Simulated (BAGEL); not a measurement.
**GeN2H4 (Ge(NH2)2): HF/3-21G (density fitting with qzvpp-jkfit)**

Aim: the vertical singlet–triplet gap of GeN2H4 (Ge(NH2)2) at HF/3-21G (density fitting with qzvpp-jkfit), from 2 runs. 

Program for the calculation: BAGEL 1.2.2.

3 further runs of the same task are left out: 2 that didn't finish, 1 set aside as unsound or not needed.

## 1. Starting point

GeN2H4 has 7 atoms, charge 0, and is taken as a singlet. SMILES: `[NH2][Ge][NH2]`. Geometry: a GFN2-xTB relaxation, a rough one for these elements and not checked as a minimum. This is one conformer, not always the lowest.

Bond lengths: Ge1–N2 1.818 Å, Ge1–N5 1.818 Å, N2–H3 1.007 Å, N2–H4 1.008 Å, N5–H6 1.007 Å, N5–H7 1.009 Å. Angles: N2–Ge1–N5 95.7°, Ge1–N2–H3 123.3°, Ge1–N2–H4 127.0°, Ge1–N5–H6 123.2°, Ge1–N5–H7 127.1°, H3–N2–H4 109.7°, H6–N5–H7 109.7°.

## 2. A single-point energy at HF/3-21G (density fitting with qzvpp-jkfit)

The input, job.json:

```json
{ "bagel": [

{
  "title": "molecule",
  "basis": "3-21g",
  "df_basis": "qzvpp-jkfit",
  "angstrom": "true",
  "geometry": [
    { "atom": "Ge", "xyz": [       0.011100,       0.902150,      -0.880780 ] },
    { "atom": "N", "xyz": [       1.347820,       0.013360,      -0.027710 ] },
    { "atom": "H", "xyz": [       2.324540,       0.176600,      -0.209190 ] },
    { "atom": "H", "xyz": [       1.247570,      -0.703560,       0.674230 ] },
    { "atom": "N", "xyz": [      -1.346530,       0.044530,      -0.028580 ] },
    { "atom": "H", "xyz": [      -2.318960,       0.243090,      -0.200210 ] },
    { "atom": "H", "xyz": [      -1.265540,      -0.676170,       0.672240 ] }
  ]
},

{
  "title": "hf"
},

{
  "title": "print",
  "file": "orbitals.molden",
  "orbitals": "true"
}

]}
```

Launch:

```
$ BAGEL_NUM_THREADS=1 BAGEL job.json > job.out
```

Standard output:

```text
* using 1 threads per process

  ===============================================================
  ===============================================================

  *** Geometry ***

  { "atom" : "Ge", "xyz" : [      0.020976,      1.704816,     -1.664433 ] },
  { "atom" : "N", "xyz" : [      2.547011,      0.025247,     -0.052364 ] },
  { "atom" : "H", "xyz" : [      4.392744,      0.333726,     -0.395312 ] },
  { "atom" : "H", "xyz" : [      2.357566,     -1.329536,      1.274110 ] },
  { "atom" : "N", "xyz" : [     -2.544573,      0.084150,     -0.054008 ] },
  { "atom" : "H", "xyz" : [     -4.382199,      0.459374,     -0.378342 ] },
  { "atom" : "H", "xyz" : [     -2.391524,     -1.277776,      1.270349 ] },

  Number of auxiliary basis functions:      492

  Since a DF basis is specified, we compute 2- and 3-index integrals:
    o Being stored without compression. Storage requirement is 0.009 GB

  Number of basis functions:       48
  Number of electrons      :       50

    * METHOD: MOLECULE                             0.18

  *** RHF ***

  === Nuclear Repulsion ===
   187.3692713403

      * DIIS with orbital gradients will be used.

  === RHF iteration (3-21g) ===
      0      -2175.83828773          0.03275448           0.05
      1      -2175.95867517          0.01876187           0.04
      2      -2176.01291621          0.00113974           0.04
      3      -2176.01359339          0.00017838           0.04
      4      -2176.01362307          0.00005388           0.04
      5      -2176.01362531          0.00001132           0.04
      6      -2176.01362539          0.00000344           0.04
      7      -2176.01362540          0.00000092           0.04
      8      -2176.01362540          0.00000028           0.04
      9      -2176.01362540          0.00000010           0.04
     10      -2176.01362540          0.00000002           0.04
     11      -2176.01362540          0.00000001           0.04
    * SCF iteration converged.

    * Permanent dipole moment:
           (    0.006219,     0.511668,    -0.498819) a.u.

    * METHOD: HF                                   0.66

    * METHOD: PRINT                                0.00

  ===============================================================
```

It took 1 s on 1 thread of Arm Neoverse V2, shared host; peak memory 0.083 GiB.

## 3. The triplet at the same level

The input, input.json:

```json
{ "bagel" : [

{
  "title" : "molecule",
  "basis" : "3-21g",
  "df_basis" : "qzvpp-jkfit",
  "angstrom" : "true",
  "geometry" : [
    { "atom" : "Ge", "xyz" : [       0.011100,       0.902150,      -0.880780 ] },
    { "atom" : "N", "xyz" : [       1.347820,       0.013360,      -0.027710 ] },
    { "atom" : "H", "xyz" : [       2.324540,       0.176600,      -0.209190 ] },
    { "atom" : "H", "xyz" : [       1.247570,      -0.703560,       0.674230 ] },
    { "atom" : "N", "xyz" : [      -1.346530,       0.044530,      -0.028580 ] },
    { "atom" : "H", "xyz" : [      -2.318960,       0.243090,      -0.200210 ] },
    { "atom" : "H", "xyz" : [      -1.265540,      -0.676170,       0.672240 ] }
  ]
},

{ "title" : "uhf", "nopen" : 2 },

{ "title" : "print", "file" : "orbitals.molden", "orbitals" : "true" }

]}
```

Launch:

```
$ BAGEL_NUM_THREADS=1 BAGEL input.json > input.out
```

Standard output:

```text
* using 1 threads per process

  ===============================================================
  ===============================================================

  *** Geometry ***

  { "atom" : "Ge", "xyz" : [      0.020976,      1.704816,     -1.664433 ] },
  { "atom" : "N", "xyz" : [      2.547011,      0.025247,     -0.052364 ] },
  { "atom" : "H", "xyz" : [      4.392744,      0.333726,     -0.395312 ] },
  { "atom" : "H", "xyz" : [      2.357566,     -1.329536,      1.274110 ] },
  { "atom" : "N", "xyz" : [     -2.544573,      0.084150,     -0.054008 ] },
  { "atom" : "H", "xyz" : [     -4.382199,      0.459374,     -0.378342 ] },
  { "atom" : "H", "xyz" : [     -2.391524,     -1.277776,      1.270349 ] },

  Number of auxiliary basis functions:      492

  Since a DF basis is specified, we compute 2- and 3-index integrals:
    o Being stored without compression. Storage requirement is 0.009 GB

  Number of basis functions:       48
  Number of electrons      :       50

    * METHOD: MOLECULE                             0.18

  *** Open-shell HF ***

  === Nuclear Repulsion ===
   187.3692713403

      * DIIS with orbital gradients will be used.

  === UHF iteration (3-21g) ===
      0      -2175.71775330          0.06121186           0.09
      1      -2175.84375664          0.03108899           0.09
      2      -2175.87496796          0.01804949           0.09
      3      -2175.88744209          0.00113803           0.09
      4      -2175.88787636          0.00030440           0.09
      5      -2175.88794174          0.00005574           0.09
      6      -2175.88795007          0.00001973           0.09
      7      -2175.88795185          0.00000712           0.09
      8      -2175.88795208          0.00000304           0.09
      9      -2175.88795210          0.00000151           0.09
     10      -2175.88795210          0.00000048           0.09
     11      -2175.88795210          0.00000024           0.09
     12      -2175.88795210          0.00000014           0.09
     13      -2175.88795210          0.00000008           0.09
     14      -2175.88795210          0.00000004           0.09
     15      -2175.88795210          0.00000002           0.09
     16      -2175.88795210          0.00000001           0.09
     17      -2175.88795210          0.00000001           0.09
    * SCF iteration converged.

    * S^2 (UHF) is 2.0033

    * Permanent dipole moment:
           (   -0.001387,    -0.141196,     0.138331) a.u.

    * METHOD: UHF                                  1.71

    * METHOD: PRINT                                0.00

  ===============================================================
```

Run time: 2 s. Hardware: 1 thread of Arm Neoverse V2, shared host; peak memory 0.083 GiB.

## 4. Summary of results

At HF/3-21G (density fitting with qzvpp-jkfit):

| quantity | value |
| --- | --- |
| singlet: total energy | -2176.01363 Eh |
| singlet: dipole moment | 1.82 D |
| singlet: HOMO energy | -8.86 eV |
| singlet: LUMO energy | 2.91 eV |
| singlet: HOMO–LUMO gap | 11.77 eV |
| triplet: total energy | -2175.88795 Eh |
| triplet: dipole moment | 0.50 D |
| triplet: ⟨S²⟩ | 2.003 |
| vertical energy of the triplet above the singlet | 3.420 eV |

What this shows: At this shape the triplet lies 3.42 eV (79 kcal/mol) above the singlet.
